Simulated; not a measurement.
# Gd⁺ in [Xe] 4f7 5d1 6s1: an all-electron calculation

What are the levels of the gadolinium ion Gd+, how large are its shells, and how does its energy divide?

The numbers are computed with a radial shooting solver on a logarithmic mesh, Libxc functionals (non-relativistic Kohn-Sham, TPSS, spin-polarised, spherical densities, point nucleus; open shells are filled with parallel spins first), except any that are marked as measured or tabulated.

### Step 1. The system

| Quantity | Value |
| --- | --- |
| element | gadolinium (Z = 64) |
| charge | +1 |
| electrons | 63 |
| configuration | [Xe] 4f7 5d1 6s1 |

Outer shells as boxes (Hund's rule):

Gd⁺
```
[Xe] core
4f [↑ ][↑ ][↑ ][↑ ][↑ ][↑ ][↑ ]
5d [↑ ][  ][  ][  ][  ]
6s [↑ ]
```

In the logs a row gives level, spin channel, occupation and eigenvalue; Etot, Ekin, Encl (electron-nucleus), Eh (Hartree) and Exc are energies, all in hartree; err is the last residual, it the number of iterations.

### Step 2. Self-consistent calculation

The run's settings:

```text
Z 64
configuration [Xe] 4f7 5d1 6s1 6p0 7s0 5f0 6d0
relativity non-relativistic
functional tpss,tpss
spin polarised
nucleus point
```

Standard output:

```text
1s      1   1.0000       -1731.67314958
2s      1   1.0000        -275.93833622
2p      1   3.0000        -262.42399083
3s      1   1.0000         -61.16090043
3p      1   3.0000         -55.14884199
3d      1   5.0000         -43.98631525
4s      1   1.0000         -12.38258556
4p      1   3.0000         -10.03059048
4d      1   5.0000          -5.85115636
4f      1   7.0000          -0.77141167
5s      1   1.0000          -1.88225167
5p      1   3.0000          -1.24080409
5d      1   1.0000          -0.35279386
6s      1   1.0000          -0.33121908
6p      1   0.0000          -0.21856057
7s      1   0.0000          -0.10578438
5f      1   0.0000          -0.04580532
6d      1   0.0000          -0.08852787
1s      2   1.0000       -1731.67287905
2s      2   1.0000        -275.93579795
2p      2   3.0000        -262.42210964
3s      2   1.0000         -61.05745147
3p      2   3.0000         -55.05075062
3d      2   5.0000         -43.90864805
4s      2   1.0000         -12.15344433
4p      2   3.0000          -9.79750378
4d      2   5.0000          -5.61199013
4f      2   0.0000          -0.54519219
5s      2   1.0000          -1.76802138
5p      2   3.0000          -1.14289810
5d      2   0.0000          -0.28716762
6s      2   0.0000          -0.27355355
6p      2   0.0000          -0.16466795
7s      2   0.0000          -0.07601809
5f      2   0.0000          -0.03194480
6d      2   0.0000          -0.05521873
Etot -10823.394954102014
Ekin 10820.199826173313
Encl -25665.295946169674
Eh 4260.873776699254
Exc -239.1726108049071
err 2.5282273024033693e-06
it 11
```

### Step 3. Orbitals and density

Radial moments (bohr):

```tsv
level	occupation	energy (eV)	<r>	outermost maximum (interpolated)	90 % within	nodes
1s up	1	-47121	0.02370	0.0157	0.0421	0
1s down	1	-47121	0.02370	0.0157	0.0421	0
2s up	1	-7508.7	0.1009	0.0860	0.155	1
2s down	1	-7508.6	0.1009	0.0860	0.155	1
2p up	3	-7140.9	0.08559	0.0670	0.138	0
2p down	3	-7140.9	0.08558	0.0670	0.138	0
3s up	1	-1664.3	0.2604	0.240	0.380	2
3s down	1	-1661.5	0.2602	0.239	0.380	2
3p up	3	-1500.7	0.2503	0.227	0.373	1
3p down	3	-1498.0	0.2500	0.227	0.373	1
3d up	5	-1196.9	0.2223	0.182	0.346	0
3d down	5	-1194.8	0.2220	0.181	0.345	0
4s up	1	-336.95	0.5873	0.547	0.842	3
4s down	1	-330.71	0.5875	0.547	0.842	3
4p up	3	-272.95	0.6012	0.553	0.873	2
4p down	3	-266.60	0.6016	0.552	0.873	2
4d up	5	-159.22	0.6361	0.560	0.954	1
4d down	5	-152.71	0.6375	0.559	0.957	1
5s up	1	-51.219	1.417	1.27	2.04	4
5s down	1	-48.110	1.439	1.29	2.07	4
5p up	3	-33.764	1.588	1.38	2.32	3
5p down	3	-31.100	1.617	1.40	2.36	3
4f up	7	-20.991	0.8153	0.555	1.38	0
4f down	0	-14.835	0.8534	0.556	1.47	0
5d up	1	-9.600	2.435	1.86	3.83	2
6s up	1	-9.013	3.816	3.40	5.50	5
5d down	0	-7.814	2.514	1.93	3.95	2
6p up	0	-5.947	4.655	4.06	6.79	4
```

The radial density on a logarithmic grid:

```tsv
r (bohr)	4πr²ρ (e/bohr)
0.00106	2.307
0.00169	5.385
0.00266	11.83
0.00424	24.48
0.00668	44.64
0.0105	68.36
0.0168	81.48
0.0265	75.22
0.0421	80.90
0.0664	109.1
0.106	93.17
0.167	93.84
0.263	73.76
0.418	43.45
0.659	41.05
1.05	13.65
1.65	7.128
2.63	1.497
4.15	0.3919
6.55	0.04043
```

Slater integrals of the outer shells (eV):

```tsv
integral	shells	value
F0	6s, 6s	6.423
F0	6s, 5d	7.449
G2	6s, 5d	1.987
F0	6s, 4f	8.379
G3	6s, 4f	0.263
F0	6s, 5p	7.968
G1	6s, 5p	0.559
F0	5d, 5d	10.156
F2	5d, 5d	5.151
F4	5d, 5d	3.353
```

X-ray form factor f at sin θ/λ (1/Å): 0.05: 61.94, 0.15: 55.96, 0.25: 49.01, 0.4: 39.98, 0.6: 31.33, 1: 20.58, 1.5: 14.86.

### Step 4. Summary of results

```
                        quantity                   value
                    total energy     -10823.3950 hartree
exchange-correlation share of it                  2.21 %
                            −T/E                  0.9997
          highest occupied level        6s up, -9.013 eV
    most extended occupied level  6s up, <r> = 3.82 bohr
 radius at density 0.001 e/bohr³               4.63 bohr
    maxima of the radial density                       4
         ionisation energy, NIST    12.08 (semi-emp.) eV
```

6 principal shells are occupied and 4 maxima appear in the radial density; where shells overlap, one shows as a shoulder or not at all. The ratio −T/E is 0.9997; for a non-relativistic Coulomb system it is 1 up to the kinetic part of correlation. The top level binds by 9.013 eV, 75 % of the NIST ionisation energy of 12.08 eV; the potential of a semilocal functional falls off too fast, so its top eigenvalue is too shallow. Relativity is left out here, which matters for elements this heavy. Open shells are spherical and high-spin; term and fine-structure splittings are not resolved.

The run behind this took 0.23 s of wall time on one thread (processor not recorded).
